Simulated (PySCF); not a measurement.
# CH6O3Si2: electronic excitations at several levels of theory

How much do the electronic excitations of CH6O3Si2 (`O=C(O)[SiH2]O[SiH3]`) depend on the level of theory, and what does each level cost?

The runs use PySCF 2.14.0, with density-fitted response routines of our own; the level of theory stands in each step. All values are computed, except where a source is named. Atoms are numbered from 0 throughout.

## (1) The molecule as given

12 atoms, charge 0, multiplicity 1; geometry from: GFN2-xTB. The atoms were then displaced at random by about 0.01 Å, so the start is not that level's minimum.

Bonds of the start (Å): O0–C1 1.18, C1–O2 1.33, C1–Si3 1.89, Si3–O4 1.64, O4–Si5 1.64, O2–H6 1.00, Si3–H7 1.46, Si3–H8 1.47, Si5–H9 1.45, Si5–H10 1.47, Si5–H11 1.46.

## (2) Geometry optimisation at PBE0-D3(BJ)/def2-SVP

Job settings and geometry (Å):

```
{"job": {"xc": "PBE0", "basis": "def2-SVP", "d3": "d3bj", "grid": 1, "shake": 0.01, "kind": "geom"}, "charge": 0, "multiplicity": 1}
O      1.380920     1.256110     0.834480
C      1.642280     0.224090     0.314810
O      2.898650    -0.199300     0.252120
Si     0.463710    -1.011490    -0.494400
O     -1.061070    -0.437200    -0.351080
Si    -2.280330     0.597370     0.030260
H      3.526270     0.445790     0.680330
H      0.766170    -1.109940    -1.916160
H      0.494610    -2.269370     0.260240
H     -2.449800     1.456970    -1.120970
H     -3.421610    -0.309190     0.239200
H     -1.920100     1.327890     1.247580
```

Command:

```sh
> OMP_NUM_THREADS=1 python probes_run.py task.json out
```

This one command runs all jobs of the session in turn.

Log:

```text
step   0  E = -845.53431919  max force = 0.033137
step   1  E = -845.54243929  max force = 0.006582
step   2  E = -845.54288000  max force = 0.004531
step   3  E = -845.54306707  max force = 0.006853
step   4  E = -845.54373553  max force = 0.005468
step   5  E = -845.54431953  max force = 0.005394
step   6  E = -845.54456421  max force = 0.002882
step   7  E = -845.54478536  max force = 0.002022
step   8  E = -845.54487805  max force = 0.001706
step   9  E = -845.54493395  max force = 0.001072
step  10  E = -845.54494562  max force = 0.000423
optimisation converged
```

Run time: 64 s. Hardware: 1 thread of Arm Neoverse V1, shared host; peak memory 0.51 GiB.

The steps of the relaxation:

```tsv
step	energy from step 0 (eV)	largest force component (eV/Å)
0	0.0000	1.7040
1	-0.2210	0.3385
2	-0.2330	0.2330
3	-0.2380	0.3524
4	-0.2562	0.2812
5	-0.2721	0.2774
6	-0.2788	0.1482
7	-0.2848	0.1040
8	-0.2873	0.0877
9	-0.2888	0.0551
10	-0.2892	0.0218
```

Distances of close pairs at the start and the end, largest changes first:

```tsv
bond	before (Å)	after (Å)	change (Å)
Si5–H9	1.447	1.489	+0.043
C1–Si3	1.890	1.926	+0.036
Si3–H7	1.457	1.488	+0.031
O4–Si5	1.644	1.673	+0.029
Si5–H11	1.465	1.490	+0.026
O0–C1	1.185	1.207	+0.023
O2–H6	0.997	0.974	-0.023
Si3–H8	1.467	1.489	+0.022
```

The next job starts from the end point, and lists it.

```tsv
at the end point	value
point group (found at 0.08 Å tolerance)	C1
rotational constants (GHz, main isotopes)	4.219, 1.453, 1.110
dipole moment (D)	1.65
```

## (3) Excited states and response: HF/def2-SVPD

Job settings and geometry (Å):

```
{"job": {"kind": "uv", "xc": "HF", "basis": "def2-SVPD", "ip": true}, "charge": 0, "multiplicity": 1}
O      0.967847     1.291992     0.481950
C      1.482225     0.247207     0.162850
O      2.799529     0.037801     0.231288
Si     0.425549    -1.227787    -0.482675
O     -1.125473    -0.690007    -0.422201
Si    -2.061828     0.587050     0.115968
H      3.205338     0.856127     0.569268
H      0.827507    -1.547789    -1.879424
H      0.636400    -2.407141     0.401562
H     -1.814889     1.808693    -0.699446
H     -3.480816     0.163217    -0.065891
H     -1.820019     0.854926     1.561822
```

Level: TDDFT HF/def2-SVPD, vertical, gas phase, core orbitals frozen in the response.

Log:

```text
final grid: 100920 points
cycle   1  E = -843.3479566043  dE =  6.470e-01  |g| = 9.119e-01  |ddm| = 4.163e+00
cycle   2  E = -843.4628318617  dE = -1.149e-01  |g| = 6.515e-01  |ddm| = 1.794e+00
cycle   3  E = -843.5413540821  dE = -7.852e-02  |g| = 8.490e-02  |ddm| = 6.839e-01
cycle   4  E = -843.5437471833  dE = -2.393e-03  |g| = 3.875e-02  |ddm| = 2.740e-01
cycle   5  E = -843.5441528122  dE = -4.056e-04  |g| = 9.457e-03  |ddm| = 8.417e-02
cycle   6  E = -843.5442096892  dE = -5.688e-05  |g| = 4.469e-03  |ddm| = 2.742e-02
cycle   7  E = -843.5442249878  dE = -1.530e-05  |g| = 1.810e-03  |ddm| = 1.208e-02
cycle   8  E = -843.5442271637  dE = -2.176e-06  |g| = 6.913e-04  |ddm| = 4.804e-03
cycle   9  E = -843.5442274354  dE = -2.717e-07  |g| = 1.763e-04  |ddm| = 2.063e-03
cycle  10  E = -843.5442274524  dE = -1.697e-08  |g| = 5.366e-05  |ddm| = 5.083e-04
cycle  11  E = -843.5442274539  dE = -1.555e-09  |g| = 1.023e-05  |ddm| = 1.813e-04
cycle  12  E = -843.5442274540  dE = -7.140e-11  |g| = 2.803e-06  |ddm| = 4.027e-05
converged SCF energy = -843.5442274540

Static polarisability (au): isotropic 67.291, principal 58.051 68.961 74.862

Singlet excitations
state   eV       nm        f      main configurations
  1   5.7193    216.8   0.00456   H->L+3 0.60, H-2->L+3 0.16
  2   8.7425    141.8   0.08079   H-4->L+3 0.40, H->L+1 0.24
  3   8.8624    139.9   0.01219   H-1->L+1 0.35, H-1->L+2 0.19, H-1->L+4 0.13
  4   8.9791    138.1   0.05523   H->L 0.19, H-4->L+3 0.14, H->L+4 0.09
  5   9.1434    135.6   0.00030   H-5->L+3 0.48, H-7->L+3 0.15
  6   9.3589    132.5   0.09359   H->L 0.36, H->L+6 0.11, H-2->L+2 0.11
  7   9.5247    130.2   0.00214   H-3->L+1 0.25, H-3->L+2 0.11, H-1->L+6 0.10
  8   9.6599    128.3   0.06088   H->L+1 0.23, H-4->L+3 0.15, H->L 0.15
  9   9.8567    125.8   0.23510   H-1->L+2 0.28, H-1->L 0.19
 10   9.8885    125.4   0.05863   H-2->L+2 0.23, H->L+2 0.21, H-2->L 0.14

Triplet excitations (Tamm-Dancoff, eV): 4.9396 5.8412 8.1199 8.1958
Vertical ionisation energy (delta-SCF) = 9.4021 eV
```

It took 42 s on 1 thread of Arm Neoverse V1, shared host; peak memory 0.73 GiB.

The orbitals next to the gap, with their largest atomic shares:

```tsv
orbital	eV	atoms
HOMO−3	-13.47	Si3 27 %, H7 16 %, H8 16 %
HOMO−2	-12.73	Si5 28 %, H10 24 %, O0 14 %
HOMO−1	-12.27	Si5 24 %, O4 23 %, H9 16 %
HOMO	-11.82	O0 32 %, C1 15 %, Si3 12 %
LUMO	2.07	Si3 32 %, O2 21 %, C1 12 %
LUMO+1	2.54	Si5 19 %, O2 18 %, Si3 17 %
LUMO+2	2.75	Si5 48 %, H10 11 %, H11 11 %
```

With each of the 10 states as a Gaussian band of 0.4 eV half-width at 1/e, the curve within the window shown has maxima at 217 nm (ε 180), 127 nm (ε 15,000) L/(mol cm). Beyond the last state computed it falls off for lack of states. The curve at chosen wavelengths:

```json
{"nm": "122", "ε (L/mol/cm)": "6623"}
{"nm": "127", "ε (L/mol/cm)": "14995"}
{"nm": "132", "ε (L/mol/cm)": "9841"}
{"nm": "136", "ε (L/mol/cm)": "7181"}
{"nm": "141", "ε (L/mol/cm)": "6175"}
{"nm": "146", "ε (L/mol/cm)": "3171"}
{"nm": "151", "ε (L/mol/cm)": "731"}
{"nm": "156", "ε (L/mol/cm)": "80"}
{"nm": "160", "ε (L/mol/cm)": "9"}
{"nm": "165", "ε (L/mol/cm)": "0"}
{"nm": "170", "ε (L/mol/cm)": "0"}
{"nm": "175", "ε (L/mol/cm)": "0"}
{"nm": "180", "ε (L/mol/cm)": "0"}
{"nm": "184", "ε (L/mol/cm)": "0"}
{"nm": "189", "ε (L/mol/cm)": "2"}
{"nm": "194", "ε (L/mol/cm)": "10"}
{"nm": "199", "ε (L/mol/cm)": "34"}
{"nm": "204", "ε (L/mol/cm)": "79"}
{"nm": "208", "ε (L/mol/cm)": "125"}
{"nm": "213", "ε (L/mol/cm)": "171"}
{"nm": "218", "ε (L/mol/cm)": "184"}
{"nm": "223", "ε (L/mol/cm)": "160"}
{"nm": "228", "ε (L/mol/cm)": "115"}
{"nm": "232", "ε (L/mol/cm)": "79"}
{"nm": "237", "ε (L/mol/cm)": "43"}
{"nm": "242", "ε (L/mol/cm)": "21"}
```

Ground-state properties from the same run:

```tsv
property	computed
dipole moment (D)	1.69
polarisability (Å³)	9.97
HOMO–LUMO gap (eV)	13.89
−ε(HOMO) (eV)	11.82
```

## (4) TDDFT and polarisability: LDA/def2-SVPD

Same as in step 3 but for these lines:

```diff
@@ -1,2 +1,2 @@
-{"job": {"kind": "uv", "xc": "HF", "basis": "def2-SVPD", "ip": true}, "charge": 0, "multiplicity": 1}
+{"job": {"kind": "uv", "xc": "LDA", "basis": "def2-SVPD", "ip": true}, "charge": 0, "multiplicity": 1}
 O      0.967847     1.291992     0.481950
```

Method: TDDFT LDA/def2-SVPD, vertical, gas phase, core orbitals frozen in the response.

Log:

```text
coarse grid: 11312 points
cycle   1  E = -841.4154228503  dE =  7.388e-01  |g| = 1.165e+00  |ddm| = 4.597e+00
cycle   2  E = -839.6209838565  dE =  1.794e+00  |g| = 3.126e+00  |ddm| = 4.399e+00
cycle   3  E = -841.6004524497  dE = -1.979e+00  |g| = 6.016e-01  |ddm| = 3.703e+00
cycle   4  E = -841.6595163095  dE = -5.906e-02  |g| = 2.819e-01  |ddm| = 7.126e-01
cycle   5  E = -841.6729827464  dE = -1.347e-02  |g| = 9.043e-02  |ddm| = 3.193e-01
cycle   6  E = -841.6745099655  dE = -1.527e-03  |g| = 3.427e-02  |ddm| = 1.137e-01
cycle   7  E = -841.6747354581  dE = -2.255e-04  |g| = 7.488e-03  |ddm| = 3.501e-02
cycle   8  E = -841.6747480860  dE = -1.263e-05  |g| = 2.186e-03  |ddm| = 1.284e-02
cycle   9  E = -841.6747493100  dE = -1.224e-06  |g| = 4.920e-04  |ddm| = 3.873e-03
final grid: 100920 points
cycle  10  E = -841.8043136520  dE = -2.146e-05  |g| = 2.316e-03  |ddm| = 6.377e-02
cycle  11  E = -841.8043118602  dE =  1.792e-06  |g| = 3.912e-03  |ddm| = 6.695e-03
cycle  12  E = -841.8043146708  dE = -2.811e-06  |g| = 7.295e-04  |ddm| = 3.675e-03
cycle  13  E = -841.8043147628  dE = -9.198e-08  |g| = 3.376e-04  |ddm| = 1.177e-03
cycle  14  E = -841.8043147826  dE = -1.986e-08  |g| = 1.350e-04  |ddm| = 3.556e-04
cycle  15  E = -841.8043147863  dE = -3.658e-09  |g| = 3.296e-05  |ddm| = 1.564e-04
cycle  16  E = -841.8043147865  dE = -2.108e-10  |g| = 1.317e-05  |ddm| = 4.162e-05
converged SCF energy = -841.8043147865

Static polarisability (au): isotropic 81.520, principal 66.675 84.235 93.649

Singlet excitations
state   eV       nm        f      main configurations
  1   4.7875    259.0   0.00245   H->L 0.98
  2   5.1087    242.7   0.00894   H-1->L 0.99
  3   5.4984    225.5   0.00045   H-2->L 0.98
  4   5.6421    219.7   0.00663   H->L+1 0.98
  5   6.1789    200.7   0.00006   H-1->L+1 0.99
  6   6.3254    196.0   0.09277   H->L+2 0.96
  7   6.4316    192.8   0.01405   H-3->L 0.55, H-4->L 0.37
  8   6.5838    188.3   0.00182   H-2->L+1 0.94
  9   6.7003    185.0   0.04777   H->L+3 0.87, H->L+4 0.09
 10   6.7708    183.1   0.00002   H-5->L 0.92

Triplet excitations (Tamm-Dancoff, eV): 4.2482 5.0063 5.4124 5.4354
Vertical ionisation energy (delta-SCF) = 10.2152 eV
Vertical electron affinity (delta-SCF) = -0.7792 eV
```

Run time: 2.2 min. Hardware: 1 thread of Arm Neoverse V1, shared host; peak memory 0.55 GiB.

Key values: HOMO -6.79 eV, LUMO -2.31 eV; lowest singlet 4.79 eV.

## (5) TDDFT and polarisability: PBE/def2-SVPD

Same as in step 4 but for these lines:

```diff
@@ -1,2 +1,2 @@
-{"job": {"kind": "uv", "xc": "LDA", "basis": "def2-SVPD", "ip": true}, "charge": 0, "multiplicity": 1}
+{"job": {"kind": "uv", "xc": "PBE", "basis": "def2-SVPD", "ip": true}, "charge": 0, "multiplicity": 1}
 O      0.967847     1.291992     0.481950
```

With the program's defaults for keys left out, this is: TDDFT PBE/def2-SVPD, vertical, gas phase, core orbitals frozen in the response.

Log:

```text
coarse grid: 11312 points
cycle   1  E = -845.0750255235  dE =  7.405e-01  |g| = 1.179e+00  |ddm| = 4.593e+00
cycle   2  E = -843.3121687541  dE =  1.763e+00  |g| = 3.096e+00  |ddm| = 4.491e+00
cycle   3  E = -845.2619851518  dE = -1.950e+00  |g| = 6.123e-01  |ddm| = 3.805e+00
cycle   4  E = -845.3251265966  dE = -6.314e-02  |g| = 2.783e-01  |ddm| = 7.459e-01
cycle   5  E = -845.3386163647  dE = -1.349e-02  |g| = 8.252e-02  |ddm| = 3.239e-01
cycle   6  E = -845.3399120708  dE = -1.296e-03  |g| = 3.480e-02  |ddm| = 1.116e-01
cycle   7  E = -845.3401442085  dE = -2.321e-04  |g| = 7.117e-03  |ddm| = 3.437e-02
cycle   8  E = -845.3401555395  dE = -1.133e-05  |g| = 2.112e-03  |ddm| = 1.231e-02
cycle   9  E = -845.3401566809  dE = -1.141e-06  |g| = 4.764e-04  |ddm| = 3.843e-03
final grid: 100920 points
cycle  10  E = -845.5044479662  dE =  1.043e-05  |g| = 1.657e-02  |ddm| = 8.340e-02
cycle  11  E = -845.5041979163  dE =  2.500e-04  |g| = 3.980e-02  |ddm| = 4.478e-02
cycle  12  E = -845.5044899391  dE = -2.920e-04  |g| = 6.362e-03  |ddm| = 3.354e-02
cycle  13  E = -845.5044980262  dE = -8.087e-06  |g| = 4.919e-04  |ddm| = 5.152e-03
cycle  14  E = -845.5044980692  dE = -4.294e-08  |g| = 3.116e-04  |ddm| = 1.012e-03
cycle  15  E = -845.5044980884  dE = -1.920e-08  |g| = 5.458e-05  |ddm| = 3.110e-04
cycle  16  E = -845.5044980890  dE = -6.294e-10  |g| = 1.770e-05  |ddm| = 8.607e-05
converged SCF energy = -845.5044980890

Static polarisability (au): isotropic 80.016, principal 65.139 82.772 92.137

Singlet excitations
state   eV       nm        f      main configurations
  1   4.8575    255.2   0.00248   H->L 0.99
  2   5.3143    233.3   0.00913   H-1->L 0.99
  3   5.6613    219.0   0.00030   H-2->L 0.99
  4   5.7046    217.3   0.00585   H->L+1 0.97
  5   6.2429    198.6   0.09798   H->L+2 0.97
  6   6.3549    195.1   0.00010   H-1->L+1 0.99
  7   6.6198    187.3   0.00640   H-4->L 0.54, H->L+3 0.35, H-3->L 0.08
  8   6.6822    185.5   0.03328   H->L+3 0.59, H-4->L 0.28
  9   6.7401    184.0   0.00821   H-2->L+1 0.91
 10   6.8350    181.4   0.00796   H-1->L+2 0.98

Triplet excitations (Tamm-Dancoff, eV): 4.2169 5.2026 5.4726 5.5789
Vertical ionisation energy (delta-SCF) = 9.4935 eV
Vertical electron affinity (delta-SCF) = -0.9435 eV
```

It took 2.6 min on 1 thread of Arm Neoverse V1, shared host; peak memory 0.69 GiB.

Key values: HOMO -6.63 eV, LUMO -2.06 eV; lowest singlet 4.86 eV.

## (6) TDDFT and polarisability: B3LYP/def2-SVPD

Same as in step 5 but for these lines:

```diff
@@ -1,2 +1,2 @@
-{"job": {"kind": "uv", "xc": "PBE", "basis": "def2-SVPD", "ip": true}, "charge": 0, "multiplicity": 1}
+{"job": {"kind": "uv", "xc": "B3LYP", "basis": "def2-SVPD", "ip": true}, "charge": 0, "multiplicity": 1}
 O      0.967847     1.291992     0.481950
```

Level: TDDFT B3LYP/def2-SVPD, vertical, gas phase, core orbitals frozen in the response.

Log:

```text
coarse grid: 11312 points
cycle   1  E = -845.7568357695  dE =  7.216e-01  |g| = 1.149e+00  |ddm| = 4.472e+00
cycle   2  E = -844.9269172322  dE =  8.299e-01  |g| = 2.340e+00  |ddm| = 3.143e+00
cycle   3  E = -845.9808514665  dE = -1.054e+00  |g| = 3.571e-01  |ddm| = 2.248e+00
cycle   4  E = -846.0017813535  dE = -2.093e-02  |g| = 1.540e-01  |ddm| = 4.178e-01
cycle   5  E = -846.0059424568  dE = -4.161e-03  |g| = 3.500e-02  |ddm| = 1.631e-01
cycle   6  E = -846.0061747725  dE = -2.323e-04  |g| = 1.335e-02  |ddm| = 4.417e-02
cycle   7  E = -846.0062068340  dE = -3.206e-05  |g| = 2.314e-03  |ddm| = 1.302e-02
cycle   8  E = -846.0062080002  dE = -1.166e-06  |g| = 6.401e-04  |ddm| = 3.879e-03
final grid: 100920 points
cycle   9  E = -846.1379636271  dE = -1.644e-05  |g| = 3.063e-03  |ddm| = 5.315e-02
cycle  10  E = -846.1379588607  dE =  4.766e-06  |g| = 5.887e-03  |ddm| = 7.453e-03
cycle  11  E = -846.1379653484  dE = -6.488e-06  |g| = 8.028e-04  |ddm| = 4.771e-03
cycle  12  E = -846.1379654757  dE = -1.273e-07  |g| = 2.334e-04  |ddm| = 9.020e-04
cycle  13  E = -846.1379654848  dE = -9.063e-09  |g| = 7.139e-05  |ddm| = 2.705e-04
cycle  14  E = -846.1379654860  dE = -1.146e-09  |g| = 1.790e-05  |ddm| = 9.852e-05
cycle  15  E = -846.1379654860  dE = -5.730e-11  |g| = 7.415e-06  |ddm| = 2.401e-05
converged SCF energy = -846.1379654860

Static polarisability (au): isotropic 76.044, principal 63.148 78.441 86.542

Singlet excitations
state   eV       nm        f      main configurations
  1   5.0707    244.5   0.00288   H->L 0.95
  2   6.4326    192.7   0.01624   H-1->L 0.98
  3   6.5740    188.6   0.00335   H->L+1 0.94
  4   6.7816    182.8   0.00018   H-2->L 0.92
  5   6.9330    178.8   0.10010   H->L+2 0.93
  6   7.0395    176.1   0.00043   H-1->L+1 0.97
  7   7.4632    166.1   0.00105   H-2->L+1 0.51, H->L+3 0.41
  8   7.5609    164.0   0.02721   H->L+3 0.45, H-2->L+1 0.35, H-4->L 0.10
  9   7.6782    161.5   0.00130   H-5->L 0.81
 10   7.7124    160.8   0.02091   H-4->L 0.64, H->L+4 0.11

Triplet excitations (Tamm-Dancoff, eV): 4.4080 5.7397 6.2742 6.3311
Vertical ionisation energy (delta-SCF) = 10.0093 eV
```

It took 2.8 min on 1 thread of Arm Neoverse V1, shared host; peak memory 0.9 GiB.

Key values: HOMO -7.89 eV, LUMO -1.24 eV; lowest singlet 5.07 eV.

## (7) Ultraviolet spectrum: PBE0/def2-SVPD

Same as in step 6 but for these lines:

```diff
@@ -1,2 +1,2 @@
-{"job": {"kind": "uv", "xc": "B3LYP", "basis": "def2-SVPD", "ip": true}, "charge": 0, "multiplicity": 1}
+{"job": {"kind": "uv", "xc": "PBE0", "basis": "def2-SVPD", "ip": true}, "charge": 0, "multiplicity": 1}
 O      0.967847     1.291992     0.481950
```

With the program's defaults for keys left out, this is: TDDFT PBE0/def2-SVPD, vertical, gas phase, core orbitals frozen in the response.

Log:

```text
coarse grid: 11312 points
cycle   1  E = -845.2255969573  dE =  6.935e-01  |g| = 1.051e+00  |ddm| = 4.398e+00
cycle   2  E = -844.6601113541  dE =  5.655e-01  |g| = 1.995e+00  |ddm| = 2.746e+00
cycle   3  E = -845.4205941290  dE = -7.605e-01  |g| = 2.907e-01  |ddm| = 1.871e+00
cycle   4  E = -845.4347596803  dE = -1.417e-02  |g| = 1.152e-01  |ddm| = 3.400e-01
cycle   5  E = -845.4371225654  dE = -2.363e-03  |g| = 2.496e-02  |ddm| = 1.281e-01
cycle   6  E = -845.4372416522  dE = -1.191e-04  |g| = 9.386e-03  |ddm| = 3.280e-02
cycle   7  E = -845.4372574091  dE = -1.576e-05  |g| = 1.635e-03  |ddm| = 9.525e-03
cycle   8  E = -845.4372579916  dE = -5.825e-07  |g| = 4.860e-04  |ddm| = 2.832e-03
final grid: 100920 points
cycle   9  E = -845.5609977788  dE = -5.360e-06  |g| = 1.046e-02  |ddm| = 6.040e-02
cycle  10  E = -845.5609568961  dE =  4.088e-05  |g| = 1.811e-02  |ddm| = 2.314e-02
cycle  11  E = -845.5610168119  dE = -5.992e-05  |g| = 2.033e-03  |ddm| = 1.511e-02
cycle  12  E = -845.5610176090  dE = -7.971e-07  |g| = 1.477e-04  |ddm| = 1.732e-03
cycle  13  E = -845.5610176122  dE = -3.166e-09  |g| = 9.628e-05  |ddm| = 3.068e-04
cycle  14  E = -845.5610176139  dE = -1.727e-09  |g| = 2.342e-05  |ddm| = 1.050e-04
cycle  15  E = -845.5610176140  dE = -1.137e-10  |g| = 4.446e-06  |ddm| = 3.215e-05
converged SCF energy = -845.5610176140

Static polarisability (au): isotropic 75.447, principal 62.656 77.739 85.947

Singlet excitations
state   eV       nm        f      main configurations
  1   5.1048    242.9   0.00307   H->L 0.93
  2   6.6572    186.2   0.01826   H-1->L 0.90, H->L+1 0.09
  3   6.7248    184.4   0.00678   H->L+1 0.85, H-1->L 0.09
  4   7.0308    176.3   0.00025   H-2->L 0.86
  5   7.1388    173.7   0.00084   H-1->L+1 0.94
  6   7.1980    172.2   0.09185   H->L+2 0.90
  7   7.6094    162.9   0.00586   H-2->L+1 0.73, H->L+3 0.14
  8   7.7793    159.4   0.02399   H->L+3 0.61, H-4->L 0.11, H-2->L+1 0.09
  9   7.8361    158.2   0.00080   H-5->L 0.80
 10   7.9389    156.2   0.03285   H-4->L 0.57, H->L+3 0.15, H-3->L 0.11

Triplet excitations (Tamm-Dancoff, eV): 4.3816 5.7390 6.4345 6.4603
Vertical ionisation energy (delta-SCF) = 10.0265 eV
```

Run time: 2.5 min. Hardware: 1 thread of Arm Neoverse V1, shared host; peak memory 0.81 GiB.

This run: HOMO -8.10 eV, LUMO -0.98 eV; lowest singlet 5.10 eV.

## (8) Ultraviolet spectrum: BHandHLYP/def2-SVPD

Same as in step 7 but for these lines:

```diff
@@ -1,2 +1,2 @@
-{"job": {"kind": "uv", "xc": "PBE0", "basis": "def2-SVPD", "ip": true}, "charge": 0, "multiplicity": 1}
+{"job": {"kind": "uv", "xc": "BHandHLYP", "basis": "def2-SVPD", "ip": true}, "charge": 0, "multiplicity": 1}
 O      0.967847     1.291992     0.481950
```

With the program's defaults for keys left out, this is: TDDFT BHandHLYP/def2-SVPD, vertical, gas phase, core orbitals frozen in the response.

Log:

```text
coarse grid: 11312 points
cycle   1  E = -845.6669349448  dE =  6.806e-01  |g| = 1.022e+00  |ddm| = 4.279e+00
cycle   2  E = -845.4910248541  dE =  1.759e-01  |g| = 1.428e+00  |ddm| = 2.288e+00
cycle   3  E = -845.8685698357  dE = -3.775e-01  |g| = 1.575e-01  |ddm| = 1.275e+00
cycle   4  E = -845.8723321155  dE = -3.762e-03  |g| = 7.998e-02  |ddm| = 2.055e-01
cycle   5  E = -845.8735158126  dE = -1.184e-03  |g| = 1.044e-02  |ddm| = 8.925e-02
cycle   6  E = -845.8735391353  dE = -2.332e-05  |g| = 5.401e-03  |ddm| = 1.877e-02
cycle   7  E = -845.8735450153  dE = -5.880e-06  |g| = 1.113e-03  |ddm| = 6.265e-03
final grid: 100920 points
cycle   8  E = -845.9585598722  dE = -7.932e-06  |g| = 1.643e-03  |ddm| = 3.272e-02
cycle   9  E = -845.9585596445  dE =  2.277e-07  |g| = 2.224e-03  |ddm| = 3.955e-03
cycle  10  E = -845.9585605355  dE = -8.910e-07  |g| = 1.860e-04  |ddm| = 1.875e-03
cycle  11  E = -845.9585605448  dE = -9.358e-09  |g| = 1.980e-04  |ddm| = 4.121e-04
cycle  12  E = -845.9585605529  dE = -8.021e-09  |g| = 3.135e-05  |ddm| = 2.264e-04
cycle  13  E = -845.9585605533  dE = -4.559e-10  |g| = 1.239e-05  |ddm| = 7.529e-05
converged SCF energy = -845.9585605533

Static polarisability (au): isotropic 71.819, principal 60.686 73.825 80.945

Singlet excitations
state   eV       nm        f      main configurations
  1   5.3146    233.3   0.00342   H->L 0.83, H-2->L 0.10
  2   7.5823    163.5   0.00956   H->L+1 0.72, H->L+2 0.08
  3   7.8083    158.8   0.00263   H-1->L+1 0.82
  4   7.8680    157.6   0.10021   H->L+2 0.55, H->L+1 0.13
  5   8.0221    154.6   0.02410   H-1->L 0.79, H->L+2 0.08
  6   8.1889    151.4   0.00313   H-5->L 0.53, H-2->L 0.23, H-7->L 0.08
  7   8.2964    149.4   0.02843   H-2->L+1 0.53, H->L+6 0.08
  8   8.5977    144.2   0.06352   H-3->L 0.32, H-4->L 0.16, H->L+2 0.14
  9   8.7266    142.1   0.01092   H-1->L+4 0.20, H-4->L+1 0.14, H-3->L+1 0.13
 10   8.7397    141.9   0.05808   H->L+3 0.30, H-2->L 0.15, H->L+4 0.13

Triplet excitations (Tamm-Dancoff, eV): 4.6143 5.8406 7.2894 7.4024
Vertical ionisation energy (delta-SCF) = 10.3406 eV
```

Wall time 2.3 min (1 thread of Arm Neoverse V1, shared host); peak memory 0.82 GiB.

In short: HOMO -9.56 eV, LUMO 0.19 eV; lowest singlet 5.31 eV.

(Part 1 of 2 ends here.)
